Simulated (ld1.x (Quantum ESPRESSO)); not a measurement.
# An ultrasoft potential for magnesium, from input to tests

Aim: build the potential from the settings below, then test how well it stands in for the atom: other configurations, scattering, ghost states and the plane-wave cutoff that it needs.

Method: ld1.x (Quantum ESPRESSO) 7.5, PBEsol, scalar-relativistic.

**1. Starting point**

The settings as typed:

```json
{
 "element": "magnesium (Mg, Z = 12)",
 "type": "ultrasoft",
 "frozen core": "[He]",
 "valence charge": "10",
 "reference configuration": "2s2 2p6 3s1.75 3p0 (charge +0.25)",
 "partial waves": "2s (bound): rcut 1.00, rcutus 1.15 bohr; 3s (bound): rcut 1.00, rcutus 1.15 bohr; 2p (bound): rcut 1.05, rcutus 1.30 bohr; 3p (bound, empty): rcut 1.05, rcutus 1.30 bohr; 3d channel at -0.1 Ry: rcut 0.90, rcutus 1.10 bohr; 3d channel at 1.8 Ry: rcut 0.90, rcutus 1.10 bohr",
 "local potential": "all-electron potential smoothed inside 0.85 bohr (lloc = -1)",
 "core correction": "Bessel-smoothed model core, default radius (core density twice the valence density)",
 "augmentation charge": "PSQ, inside the norm-conserving radii"
}
```

An earlier all-electron run gives the scale for the radii.

All-electron outer shells of the reference configuration (PBEsol, scalar-relativistic, ld1.x):

```csv
shell,level (eV),outermost node (bohr),outermost maximum (bohr)
1s,-1258.72,–,0.09
2s,-81.65,0.18,0.55
2p,-48.60,–,0.48
3s,-6.25,0.90,2.50
3p,-2.62,0.95,3.29
```

**2. Generation**

Contents of Mg.in:

```
 &input
   title='Mg', zed=12., rel=1, dft='PBESOL', iswitch=3,
   config='[Ne] 3s1.75 3p0 3d-2',
   nld=3, rlderiv=1.40, eminld=-8.0, emaxld=5.0, deld=0.04
 /
 &inputp
   pseudotype=3, tm=.true., lloc=-1, rcloc=0.85,
   nlcc=.true., new_core_ps=.true.,
   which_augfun='PSQ', rmatch_augfun_nc=.true.,
   file_pseudopw='Mg.UPF', file_wfcaegen='ae.wfc', file_wfcncgen='nc.wfc', file_beta='beta', file_chi='chi', file_wfcusgen='us.wfc'
 /
6
2S  1  0   2.00   0.00  1.00  1.15  0.0
3S  2  0   1.75   0.00  1.00  1.15  0.0
2P  2  1   6.00   0.00  1.05  1.30  0.0
3P  3  1   0.00   0.00  1.05  1.30  0.0
3D  3  2  -2.00  -0.10  0.90  1.10  0.0
3D  3  2  -2.00   1.80  0.90  1.10  0.0
 &test
   configts(1)='2s2 2p6 3s1.75 3p0'
 /
```

Command:

```sh
$ ld1.x < Mg.in > Mg.out
```

What the program wrote to Mg.out (without the banner and most projector matrices):

```text
     Program LD1 v.7.5
     --------------------------- All-electron run ----------------------------

     Mg
     scalar relativistic calculation

     atomic number is 12.00
     dft =PBESOL   lsd =0 sic =0 latt =0  beta=0.20 tr2=1.0E-14
     Exchange-correlation= PBESOL
                           (   1   4  10   8   0   0   0)
     mesh =1129 r(mesh) = 100.99726 a.u. xmin = -7.00 dx = 0.01250
     1 Ry =  13.60569312 eV, c = 137.03599908

     n l     nl                  e(Ry)          e(Ha)          e(eV)
     1 0     1S 1( 2.00)       -92.5142       -46.2571     -1258.7201
     2 0     2S 1( 2.00)        -6.0011        -3.0006       -81.6493
     2 1     2P 1( 6.00)        -3.5724        -1.7862       -48.6050
     3 0     3S 1( 1.75)        -0.4591        -0.2295        -6.2460
     3 1     3P 1( 0.00)        -0.1922        -0.0961        -2.6155

     final scf error:  5.7E-15 reached in  28 iterations

     Etot =    -399.580987 Ry,    -199.790494 Ha,   -5436.576291 eV

     Ekin =     399.939521 Ry,     199.969760 Ha,    5441.454385 eV
     Encl =    -957.761790 Ry,    -478.880895 Ha,  -13031.013003 eV
     Eh   =     189.912179 Ry,      94.956090 Ha,    2583.886830 eV
     Exc  =     -31.670897 Ry,     -15.835448 Ha,    -430.904503 eV

     normalization and overlap integrals

     s(1S/1S) =  1.000000  <r> =   0.1308  <r2> =    0.0231  r(max) =   0.0854
     s(2S/2S) =  1.000000  <r> =   0.6982  <r2> =    0.5873  r(max) =   0.5502
     s(2P/2P) =  1.000000  <r> =   0.6895  <r2> =    0.6112  r(max) =   0.4796
     s(3S/3S) =  1.000000  <r> =   3.0508  <r2> =   10.8495  r(max) =   2.4970
     s(3P/3P) =  1.000000  <r> =   4.1501  <r2> =   20.4576  r(max) =   3.2874

     ------------------------ End of All-electron run ------------------------

     --------------------- Generating US pseudopotential ---------------------

      Generating local potential from pseudized AE potential:
      Matching radius rcloc =   0.8500

      Local pseudo, rcloc= 0.852 Estimated cut-off energy=    33.02 Ry

      Computing core charge for nlcc:

       r > 0.19 : true rho core
      Core charge pseudized with two Bessel functions
      Integrated core pseudo-charge :   1.58
      Wfc-us  2S rcutus= 1.150  Estimated cut-off energy=    39.41 Ry
      Wfc-us  3S rcutus= 1.150  Estimated cut-off energy=    81.10 Ry
      Wfc-us  2P rcutus= 1.304  Estimated cut-off energy=    48.76 Ry
      Wfc-us  3P rcutus= 1.304  Estimated cut-off energy=    94.03 Ry
      Wfc-us  3D rcutus= 1.094  Estimated cut-off energy=    85.67 Ry
      Wfc-us  3D rcutus= 1.094  Estimated cut-off energy=    87.58 Ry

     Q pseudized with Bessel functions
     Expected ecutrho=     477.1291 due to l1=  2   l2=  2

     ------------------- End of pseudopotential generation -------------------

     [... the all-electron block is printed once more ...]


     Computing logarithmic derivative in   1.39635
     Computing logarithmic derivative in   1.39635
     Computing the partial wave expansion
     R is outside the sphere for l=    0 j= 0.00
     R is outside the sphere for l=    0 j= 0.00
     R is outside the sphere for l=    1 j= 0.00
     R is outside the sphere for l=    1 j= 0.00
     R is outside the sphere for l=    2 j= 0.00
     R is outside the sphere for l=    2 j= 0.00

     ---------------------- Testing the pseudopotential ----------------------

     Mg
     scalar relativistic calculation

     atomic number is 12.00   valence charge is 10.00
     dft =PBESOL   lsd =0 sic =0 latt =0  beta=0.20 tr2=1.0E-14
     mesh =1129 r(mesh) = 100.99726 xmin = -7.00 dx = 0.01250

     n l     nl             e AE (Ry)        e PS (Ry)    De AE-PS (Ry)
     1 0     2S   1( 2.00)       -6.00111       -6.00106       -0.00005
     2 1     2P   1( 6.00)       -3.57240       -3.57236       -0.00005
     2 0     3S   1( 1.75)       -0.45907       -0.45906       -0.00001
     3 1     3P   1( 0.00)       -0.19224       -0.19223       -0.00001

     eps = 7.4E-17  iter =  6

     Etot =    -399.580987 Ry,    -199.790494 Ha,   -5436.576291 eV
     Etotps =  -135.013011 Ry,     -67.506506 Ha,   -1836.945602 eV

     Ekin =      30.132125 Ry,      15.066063 Ha,     409.968447 eV
     Encl =    -267.780603 Ry,    -133.890301 Ha,   -3643.340707 eV
     Ehrt =      96.872624 Ry,      48.436312 Ha,    1318.019194 eV
     Ecxc =     -26.387673 Ry,     -13.193836 Ha,    -359.022579 eV
     (Ecc =      -8.604302 Ry,      -4.302151 Ha,    -117.067491 eV)
     Epseu=      32.150515 Ry,      16.075258 Ha,     437.430043 eV

     ---------------------- End of pseudopotential test ----------------------
```

Run time: 1.2 s. Hardware: 1 thread of Neoverse-V2, shared host. This counts the later configuration tests of the new file too.

All-electron and pseudo partial waves u(r) = r·R(r), from the program's wave files:

| r (bohr) | 2p AE | 2p PS | 3p AE | 3p PS |
| --- | --- | --- | --- | --- |
| 0.065 | 0.1542 | 0.0144 | 0.0269 | 0.0122 |
| 0.130 | 0.4319 | 0.0563 | 0.0751 | 0.0470 |
| 0.195 | 0.6949 | 0.1226 | 0.1196 | 0.0989 |
| 0.260 | 0.8990 | 0.2080 | 0.1523 | 0.1600 |
| 0.325 | 1.0375 | 0.3062 | 0.1717 | 0.2211 |
| 0.390 | 1.1169 | 0.4099 | 0.1789 | 0.2733 |
| 0.455 | 1.1488 | 0.5115 | 0.1760 | 0.3092 |
| 0.520 | 1.1451 | 0.6042 | 0.1650 | 0.3240 |
| 0.585 | 1.1159 | 0.6822 | 0.1481 | 0.3165 |
| 0.650 | 1.0696 | 0.7410 | 0.1267 | 0.2882 |
| 0.715 | 1.0124 | 0.7782 | 0.1023 | 0.2436 |
| 0.780 | 0.9489 | 0.7933 | 0.0757 | 0.1886 |
| 0.845 | 0.8825 | 0.7874 | 0.0478 | 0.1295 |
| 0.910 | 0.8157 | 0.7634 | 0.0193 | 0.0720 |
| 0.975 | 0.7500 | 0.7251 | -0.0096 | 0.0200 |
| 1.040 | 0.6868 | 0.6772 | -0.0383 | -0.0247 |
| 1.105 | 0.6266 | 0.6240 | -0.0667 | -0.0620 |
| 1.170 | 0.5700 | 0.5697 | -0.0945 | -0.0935 |
| 1.235 | 0.5171 | 0.5172 | -0.1216 | -0.1216 |
| 1.300 | 0.4681 | 0.4681 | -0.1479 | -0.1479 |
| 1.365 | 0.4230 | 0.4230 | -0.1733 | -0.1733 |
| 1.430 | 0.3816 | 0.3816 | -0.1977 | -0.1977 |
| 1.495 | 0.3437 | 0.3437 | -0.2212 | -0.2212 |
| 1.560 | 0.3093 | 0.3093 | -0.2436 | -0.2436 |
| 1.625 | 0.2780 | 0.2780 | -0.2651 | -0.2651 |
| 1.690 | 0.2497 | 0.2497 | -0.2857 | -0.2857 |

**3. Configuration tests**

Contents of Mg.test.in:

```
 &input
   title='Mg', zed=12., rel=1, dft='PBESOL', iswitch=2,
   config='[Ne] 3s1.75 3p0 3d-2'
 /
 &test
   file_pseudo='Mg.UPF', nconf=8,
   configts(1)='2s2 2p6 3s1.75 3p0',
   configts(2)='2s2 2p6 3s2 3p0',
   configts(3)='2s2 2p6 3s1 3p0',
   configts(4)='2s2 2p6 3s0 3p0',
   configts(5)='2s2 2p6 3s1 3p1',
   configts(6)='2s2 2p6 3s0 3p2',
   configts(7)='2s2 2p5 3s2 3p0',
   configts(8)='2s1 2p6 3s2 3p0'
 /
```

Command:

```sh
$ ld1.x < Mg.test.in > Mg.test.out
```

Mg.test.out, the pseudopotential blocks:

```text
     ---------------------- Testing the pseudopotential ----------------------

     Mg
     scalar relativistic calculation

     atomic number is 12.00   valence charge is 10.00
     dft =PBESOL   lsd =0 sic =0 latt =0  beta=0.20 tr2=1.0E-14
     mesh =1129 r(mesh) = 100.99726 xmin = -7.00 dx = 0.01250

     n l     nl             e AE (Ry)        e PS (Ry)    De AE-PS (Ry)
     1 0     2S   1( 2.00)       -6.00111       -6.00106       -0.00005
     2 1     2P   1( 6.00)       -3.57240       -3.57236       -0.00005
     2 0     3S   1( 1.75)       -0.45907       -0.45906       -0.00001
     3 1     3P   1( 0.00)       -0.19224       -0.19223       -0.00001

     eps = 8.3E-17  iter =  6

     Etot =    -399.580987 Ry,    -199.790494 Ha,   -5436.576291 eV
     Etotps =  -135.013011 Ry,     -67.506506 Ha,   -1836.945602 eV

     Ekin =      30.132125 Ry,      15.066063 Ha,     409.968447 eV
     Encl =    -267.780603 Ry,    -133.890301 Ha,   -3643.340707 eV
     Ehrt =      96.872624 Ry,      48.436312 Ha,    1318.019194 eV
     Ecxc =     -26.387673 Ry,     -13.193836 Ha,    -359.022578 eV
     (Ecc =      -8.604302 Ry,      -4.302151 Ha,    -117.067491 eV)
     Epseu=      32.150515 Ry,      16.075258 Ha,     437.430043 eV

     ---------------------- End of pseudopotential test ----------------------

     ---------------------- Testing the pseudopotential ----------------------

     Mg
     [...]
     n l     nl             e AE (Ry)        e PS (Ry)    De AE-PS (Ry)
     1 0     2S   1( 2.00)       -5.85000       -5.84988       -0.00012
     2 1     2P   1( 6.00)       -3.42144       -3.42134       -0.00010
     2 0     3S   1( 2.00)       -0.34392       -0.34391       -0.00001
     3 1     3P   1( 0.00)       -0.09594       -0.09595        0.00001

     eps = 5.0E-16  iter =  7

     Etot =    -399.681241 Ry,    -199.840621 Ha,   -5437.940313 eV
     Etotps =  -135.113265 Ry,     -67.556633 Ha,   -1838.309623 eV
     dEtot_ae =      -0.100254 Ry
     dEtot_ps =      -0.100254 Ry,   Delta E=      -0.000000 Ry

     [...]
     ---------------------- End of pseudopotential test ----------------------

     ---------------------- Testing the pseudopotential ----------------------

     Mg
     [...]
     n l     nl             e AE (Ry)        e PS (Ry)    De AE-PS (Ry)
     1 0     2S   1( 2.00)       -6.51610       -6.51638        0.00028
     2 1     2P   1( 6.00)       -4.08671       -4.08691        0.00020
     2 0     3S   1( 1.00)       -0.83126       -0.83127        0.00001
     3 1     3P   1( 0.00)       -0.51525       -0.51516       -0.00009

     eps = 1.0E-15  iter =  7

     Etot =    -399.099104 Ry,    -199.549552 Ha,   -5430.019939 eV
     Etotps =  -134.531121 Ry,     -67.265560 Ha,   -1830.389147 eV
     dEtot_ae =       0.481883 Ry
     dEtot_ps =       0.481891 Ry,   Delta E=      -0.000008 Ry

     [...]
     ---------------------- End of pseudopotential test ----------------------

     ---------------------- Testing the pseudopotential ----------------------

     Mg
     [...]
     n l     nl             e AE (Ry)        e PS (Ry)    De AE-PS (Ry)
     1 0     2S   1( 2.00)       -7.32461       -7.32567        0.00105
     2 1     2P   1( 6.00)       -4.89325       -4.89411        0.00086
     2 0     3S   1( 0.00)       -1.32584       -1.32589        0.00005
     3 1     3P   1( 0.00)       -0.93494       -0.93453       -0.00041

     eps = 3.4E-16  iter =  7

     Etot =    -398.010118 Ry,    -199.005059 Ha,   -5415.203532 eV
     Etotps =  -133.442080 Ry,     -66.721040 Ha,   -1815.571989 eV
     dEtot_ae =       1.570869 Ry
     dEtot_ps =       1.570932 Ry,   Delta E=      -0.000063 Ry

     [...]
     ---------------------- End of pseudopotential test ----------------------

     ---------------------- Testing the pseudopotential ----------------------

     Mg
     [...]
     n l     nl             e AE (Ry)        e PS (Ry)    De AE-PS (Ry)
     1 0     2S   1( 2.00)       -6.00295       -6.00601        0.00305
     2 1     2P   1( 6.00)       -3.57327       -3.57699        0.00372
     2 0     3S   1( 1.00)       -0.41340       -0.41354        0.00014
     3 1     3P   1( 1.00)       -0.15111       -0.15107       -0.00004

     eps = 6.7E-15  iter =  8

     Etot =    -399.425888 Ry,    -199.712944 Ha,   -5434.466055 eV
     Etotps =  -134.857839 Ry,     -67.428920 Ha,   -1834.834378 eV
     dEtot_ae =       0.155099 Ry
     dEtot_ps =       0.155172 Ry,   Delta E=      -0.000073 Ry

     [...]
     ---------------------- End of pseudopotential test ----------------------

     ---------------------- Testing the pseudopotential ----------------------

     Mg
     [...]
     n l     nl             e AE (Ry)        e PS (Ry)    De AE-PS (Ry)
     1 0     2S   1( 2.00)       -6.14092       -6.14891        0.00798  !
     2 1     2P   1( 6.00)       -3.70995       -3.71948        0.00953  !
     2 0     3S   1( 0.00)       -0.46815       -0.46869        0.00054
     3 1     3P   1( 2.00)       -0.19383       -0.19382       -0.00001

     eps = 6.0E-16  iter = 10

     Etot =    -399.157493 Ry,    -199.578747 Ha,   -5430.814358 eV
     Etotps =  -134.589089 Ry,     -67.294545 Ha,   -1831.177849 eV
     dEtot_ae =       0.423494 Ry
     dEtot_ps =       0.423922 Ry,   Delta E=      -0.000428 Ry

     [...]
     ---------------------- End of pseudopotential test ----------------------

     ---------------------- Testing the pseudopotential ----------------------

     Mg
     [...]
     n l     nl             e AE (Ry)        e PS (Ry)    De AE-PS (Ry)
     1 0     2S   1( 2.00)       -7.62589       -7.63750        0.01161  !
     2 1     2P   1( 5.00)       -5.22638       -5.21334       -0.01303  !
     2 0     3S   1( 2.00)       -1.04136       -1.04217        0.00081
     3 1     3P   1( 0.00)       -0.65865       -0.64484       -0.01381  !

     eps = 8.1E-15  iter = 10

     Etot =    -395.384873 Ry,    -197.692436 Ha,   -5379.485244 eV
     Etotps =  -130.824013 Ry,     -65.412006 Ha,   -1779.951372 eV
     dEtot_ae =       4.196115 Ry
     dEtot_ps =       4.188999 Ry,   Delta E=       0.007116 Ry

     [...]
     ---------------------- End of pseudopotential test ----------------------

     ---------------------- Testing the pseudopotential ----------------------

     Mg
     [...]
     n l     nl             e AE (Ry)        e PS (Ry)    De AE-PS (Ry)
     1 0     2S   1( 1.00)       -7.59786       -7.62683        0.02897  !
     2 1     2P   1( 6.00)       -5.18456       -5.20171        0.01716  !
     2 0     3S   1( 2.00)       -1.04126       -1.04262        0.00136
     3 1     3P   1( 0.00)       -0.65744       -0.64625       -0.01120  !

     eps = 1.8E-15  iter = 14

     Etot =    -392.978338 Ry,    -196.489169 Ha,   -5346.742668 eV
     Etotps =  -128.399385 Ry,     -64.199692 Ha,   -1746.962629 eV
     dEtot_ae =       6.602650 Ry
     dEtot_ps =       6.613626 Ry,   Delta E=      -0.010977 Ry

     [...]
     ---------------------- End of pseudopotential test ----------------------
```

The tests as a table, with energies relative to 2s2 2p6 3s1.75 3p0.

| valence configuration | charge | ΔE all-electron (eV) | error AE − PS (meV) |
| --- | --- | --- | --- |
| 2s2 2p6 3s2 3p0 | 0 | -1.364 | 0.0 |
| 2s2 2p6 3s1 3p0 | +1 | 6.556 | -0.1 |
| 2s2 2p6 3s0 3p0 | +2 | 21.373 | -0.9 |
| 2s2 2p6 3s1 3p1 | 0 | 2.110 | -1.0 |
| 2s2 2p6 3s0 3p2 | 0 | 5.762 | -5.8 |
| 2s2 2p5 3s2 3p0 | +1 | 57.091 | +97 |
| 2s1 2p6 3s2 3p0 | +1 | 89.834 | -149 |

**4. Logarithmic derivatives**

Taken from the files of the generation run. The phase is arctan(r·u′/u) with u = r·R, unwrapped, with energies in Ry. A pole is an energy at which the radial function vanishes at the test radius. The pseudo phase is shifted by a multiple of π to meet the all-electron one at the reference energy. Levels narrower than the energy grid can be missing from the poles. Left out: s, where the overlap operator is not positive , so their phases aren't trusted. The last column is the largest difference on the grid between −1 and +1 Ry.

```tsv
channel	radius (bohr)	reference (Ry)	poles AE	poles PS	window around the reference with phases within 0.05 rad (Ry)	largest difference near zero (rad)
p	1.40	-0.19	-2.92	-2.92	below 2.7	0.002
d	1.40	-0.10	none	none	the whole range	0.000
```

Phases (rad) along the scan:

| E (Ry) | p AE | p PS | d AE | d PS |
| --- | --- | --- | --- | --- |
| -8.00 | 1.276 | 1.272 | 1.336 | 1.336 |
| -7.52 | 1.260 | 1.256 | 1.330 | 1.330 |
| -7.04 | 1.241 | 1.236 | 1.323 | 1.323 |
| -6.56 | 1.216 | 1.211 | 1.316 | 1.316 |
| -6.08 | 1.182 | 1.177 | 1.308 | 1.308 |
| -5.60 | 1.133 | 1.128 | 1.300 | 1.300 |
| -5.12 | 1.050 | 1.045 | 1.290 | 1.290 |
| -4.64 | 0.876 | 0.870 | 1.280 | 1.280 |
| -4.16 | 0.321 | 0.314 | 1.268 | 1.268 |
| -3.68 | -0.973 | -0.973 | 1.255 | 1.255 |
| -3.20 | -1.460 | -1.460 | 1.241 | 1.241 |
| -2.72 | -1.623 | -1.624 | 1.224 | 1.224 |
| -2.24 | -1.708 | -1.709 | 1.206 | 1.206 |
| -1.76 | -1.765 | -1.766 | 1.184 | 1.184 |
| -1.28 | -1.811 | -1.811 | 1.158 | 1.158 |
| -0.80 | -1.851 | -1.852 | 1.127 | 1.127 |
| -0.32 | -1.892 | -1.892 | 1.089 | 1.089 |
| 0.16 | -1.934 | -1.934 | 1.043 | 1.043 |
| 0.64 | -1.981 | -1.982 | 0.983 | 0.983 |
| 1.12 | -2.037 | -2.040 | 0.906 | 0.906 |
| 1.60 | -2.105 | -2.112 | 0.801 | 0.801 |
| 2.08 | -2.191 | -2.208 | 0.655 | 0.655 |
| 2.56 | -2.305 | -2.344 | 0.449 | 0.449 |
| 3.04 | -2.462 | -2.544 | 0.165 | 0.165 |
| 3.52 | -2.678 | -2.845 | -0.181 | -0.182 |
| 4.00 | -2.966 | -3.253 | -0.523 | -0.523 |
| 4.48 | -3.303 | -3.675 | -0.797 | -0.797 |
| 4.96 | -3.627 | -3.998 | -0.995 | -0.995 |

**5. Cutoff and ghost test in a Bessel basis**

This step uses the generator's waves and projectors in a separate script. Basis: spherical Bessel functions vanishing at 20 bohr, q² up to the cutoff; potential fixed at the reference.

No cutoffs are read. The overlap operator is not positive in s (lowest eigenvalue -0.001), so the test is not defined there. The ghost test is not conclusive.

**6. Outcome**

```
                                                quantity                          value
                                                 cutoffs                 not determined
                                            bound ghosts                 not determined
                            largest test error (AE − PS)  -149 meV, for 2s1 2p6 3s2 3p0
largest phase difference near zero energy, channels read                      0.002 rad
         lowest eigenvalue of the overlap (Bessel basis)                     -0.001 (s)
               density cutoff estimated by the generator                         477 Ry
```

In words: The overlap operator is not positive definite in s, so a plane-wave run would break down once the basis is large enough. By total energies transferability is fair for so large an energy: the largest error is 149 meV on 89.8 eV, for 2s1 2p6 3s2 3p0. That test lies far up in energy; among those under 40 eV, nearer to bonding, the largest error is 5.8 meV. No cutoffs are read. Ghosts could not be judged. Near zero energy the phases of the channels with partial waves that could be evaluated agree within 0.002 rad.
